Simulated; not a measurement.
**TiSeS (P3m1): scan of the energy under strain from a Python script**

What does a strain cost in TiSeS (P3m1)? Wanted for TiSeS (P3m1): a scan of the energy under strain.

All numbers are computed with an electronic-structure code, driven from Python. Level of theory: DFT LDA, plane waves, PAW.

### Step 1. The structure

It takes space group P3m1 (No. 156, trigonal). The conventional cell has a = 3.488 Å, b = 3.488 Å, c = 6.182 Å, α = 90.00°, β = 90.00°, γ = 120.00°. Around Ti (site symmetry 3m) lie 3 S at 2.41 Å and 3 Se at 2.57 Å. Se (site symmetry 3m) is surrounded by 3 Ti at 2.57 Å. Around S (site symmetry 3m) lie 3 Ti at 2.41 Å.

No structure file is read: the coordinates are typed or built in the script.

### Step 2. The code

File run_strain.py:

```python
# -*- coding: utf-8 -*-
import warnings

import dft as az
import matplotlib.pyplot as plt
import numpy as np

vectors0 = np.array([
    [3.488268, 0.0, 0.0],
    [-1.744134, 3.020929, 0.0],
    [0.0, 0.0, 6.181894],
])
sites = [
    ("Ti", (1 / 3, 2 / 3, 0.985977)),
    ("Se", (2 / 3, 1 / 3, 0.243211)),
    ("S", (0.0, 0.0, 0.770814)),
]


def on_lattice(cell):
    crystal = az.Crystal(lattice=az.Lattice.of(cell))
    for symbol, position in sites:
        crystal = crystal.atom(symbol, position)
    return crystal


def main():
    warnings.simplefilter("ignore", az.DeckWarning)

    values = np.linspace(-0.03, 0.03, 5)
    energies = []
    for d in values:
        strain = d / 2 * (np.ones((3, 3)) - np.eye(3))
        cell = vectors0 @ (np.eye(3) + strain)
        setup = (
            on_lattice(cell).calculation()
            .functional(az.Functional.LDA)
            .basis(31 * az.Ry)
            .mixing("anderson", ndim=6, beta=0.6)
            .initial_density(normalization="cell")
            .scf(lower_state_search="light")
            .occupations("gaussian", width=0.02)
            .kpoints(6, 6, 3)
            .stress()
        )
        rep = setup.run().report
        energies.append(rep["free_energy_ev"] / len(sites))
        s = rep["stress_gpa"]
        print(f"d = {d:+.4f}  stress xx yy zz xy (GPa, compression positive): {s[0][0]:8.3f} {s[1][1]:8.3f} {s[2][2]:8.3f} {s[0][1]:8.3f}")
    energies = np.array(energies)

    for value, e in zip(values, energies):
        print(f"strain {value:7.3f}   E - Emin = {1000 * (e - energies.min()):9.3f} meV/atom")
    plt.figure(figsize=(4.5, 3))
    plt.plot(values, 1000 * (energies - energies.min()), "o-")
    plt.xlabel("strain")
    plt.ylabel("meV/atom")
    plt.tight_layout()
    plt.savefig("strain.png", dpi=100)
    curvature = 2 * np.polyfit(values, energies, 3)[1]
    volume = abs(np.linalg.det(vectors0)) / len(sites)
    print(f"d2E/dd2 over the volume: {curvature / volume * 160.21766:.1f} GPa")


if __name__ == "__main__":
    main()
```

### Step 3. The calls as engine input

The package turns the script's settings into the engine's input (first run):

```yaml
crystal:
  lattice:
    - [3.488268, -0.05232402, -0.05232402]
    - [-1.789447935, 3.0470910100000004, -0.019151925]
    - [-0.09272841, -0.09272841, 6.181894]
  atoms:
    - { symbol: Ti, position: [0.3333333333333333, 0.6666666666666666, 0.985977] }
    - { symbol: Se, position: [0.6666666666666666, 0.3333333333333333, 0.243211] }
    - { symbol: S, position: [0.0, 0.0, 0.770814] }
basis:
  ecutwfc: 421.77648681281397
kpoints:
  mp_grid:
    grid: [6, 6, 3]
hamiltonian:
  xc: lda
scf:
  lower_state_search: light
  mixing:
    algorithm: anderson
    beta: 0.6
    ndim: 6
  occupations:
    method: gaussian
    width: 0.02
  initial_density:
    normalization: cell
output:
  stress: true
```

### Step 4. Running it

Command:

```
$ python run_strain.py
```

What it wrote:

```text
d = -0.0300  stress xx yy zz xy (GPa, compression positive):   -6.620   -5.570   -3.140    1.069
d = -0.0150  stress xx yy zz xy (GPa, compression positive):   -6.424   -5.939   -3.209    0.546
d = +0.0000  stress xx yy zz xy (GPa, compression positive):   -6.216   -6.216   -3.219    0.000
d = +0.0150  stress xx yy zz xy (GPa, compression positive):   -5.957   -6.405   -3.212   -0.537
d = +0.0300  stress xx yy zz xy (GPa, compression positive):   -5.664   -6.519   -3.152   -1.062
strain  -0.030   E - Emin =     8.069 meV/atom
strain  -0.015   E - Emin =     2.085 meV/atom
strain   0.000   E - Emin =     0.000 meV/atom
strain   0.015   E - Emin =     2.060 meV/atom
strain   0.030   E - Emin =     7.941 meV/atom
d2E/dd2 over the volume: 130.6 GPa
```

Run time: 45 s. Hardware: 1 thread of Arm Neoverse V1, shared host; peak memory 0.48 GiB.

### Step 5. What changed from run to run

The engine's inputs for some of the other runs:

Run 2, against run 1:

```diff
@@ -3,3 +3,3 @@
-    - [3.488268, -0.05232402, -0.05232402]
-    - [-1.789447935, 3.0470910100000004, -0.019151925]
-    - [-0.09272841, -0.09272841, 6.181894]
+    - [3.488268, -0.02616201, -0.02616201]
+    - [-1.7667909675, 3.0340100050000003, -0.0095759625]
+    - [-0.046364205, -0.046364205, 6.181894]
```

Run 4, against run 1:

```diff
@@ -3,3 +3,3 @@
-    - [3.488268, -0.05232402, -0.05232402]
-    - [-1.789447935, 3.0470910100000004, -0.019151925]
-    - [-0.09272841, -0.09272841, 6.181894]
+    - [3.488268, 0.02616201, 0.02616201]
+    - [-1.7214770325000002, 3.007847995, 0.0095759625]
+    - [0.046364205, 0.046364205, 6.181894]
```

Run 5, against run 1:

```diff
@@ -3,3 +3,3 @@
-    - [3.488268, -0.05232402, -0.05232402]
-    - [-1.789447935, 3.0470910100000004, -0.019151925]
-    - [-0.09272841, -0.09272841, 6.181894]
+    - [3.488268, 0.05232402, 0.05232402]
+    - [-1.698820065, 2.99476699, 0.019151925]
+    - [0.09272841, 0.09272841, 6.181894]
```

### Step 6. What each run gave

One row for each of the 5 runs:

| run | strain | energy from run 3 (meV/atom) | pressure (GPa) | SCF cycles | CPU time (s) |
| --- | --- | --- | --- | --- | --- |
| 1 | -0.030 | 8.07 | -5.11 | 10 | 10 |
| 2 | -0.015 | 2.09 | -5.19 | 10 | 9.8 |
| 3 | 0.000 | 0.00 | -5.22 | 10 | 3.1 |
| 4 | 0.015 | 2.06 | -5.19 | 10 | 9.7 |
| 5 | 0.030 | 7.94 | -5.11 | 9 | 9.8 |

Energies are free energies F = E - TS of the smeared occupations. 

### Step 7. Results

```
                  quantity          value
curvature under the strain      130.6 GPa
             runs compared              5
           range of energy  8.07 meV/atom
      lowest point, strain          0.000
```

In words: Against the unstrained cell the energy per atom changes by +8.07 meV at one end of the scan and +7.94 meV at the other, and its second derivative over the volume is 130.6 GPa. Notes:
- The run is spin-unpolarised.
- The mesh is modest for a metal, so energies can be off by several to tens of meV an atom and pressures by half a GPa or more; differences at equal mesh fare better.
- The curvature belongs to this strain pattern and to the cell's stress; it equals a single elastic constant only for simple patterns.
- In a metal a curvature from energy changes of a few meV or less hangs on mesh and smearing, in size and even in sign.
- At these settings the cell as given stands under about -5 GPa, so it isn't at this functional's equilibrium volume.
- This cell is a computed structure, which may not be the phase found in nature.
- The ions keep their fractional positions (clamped ions).
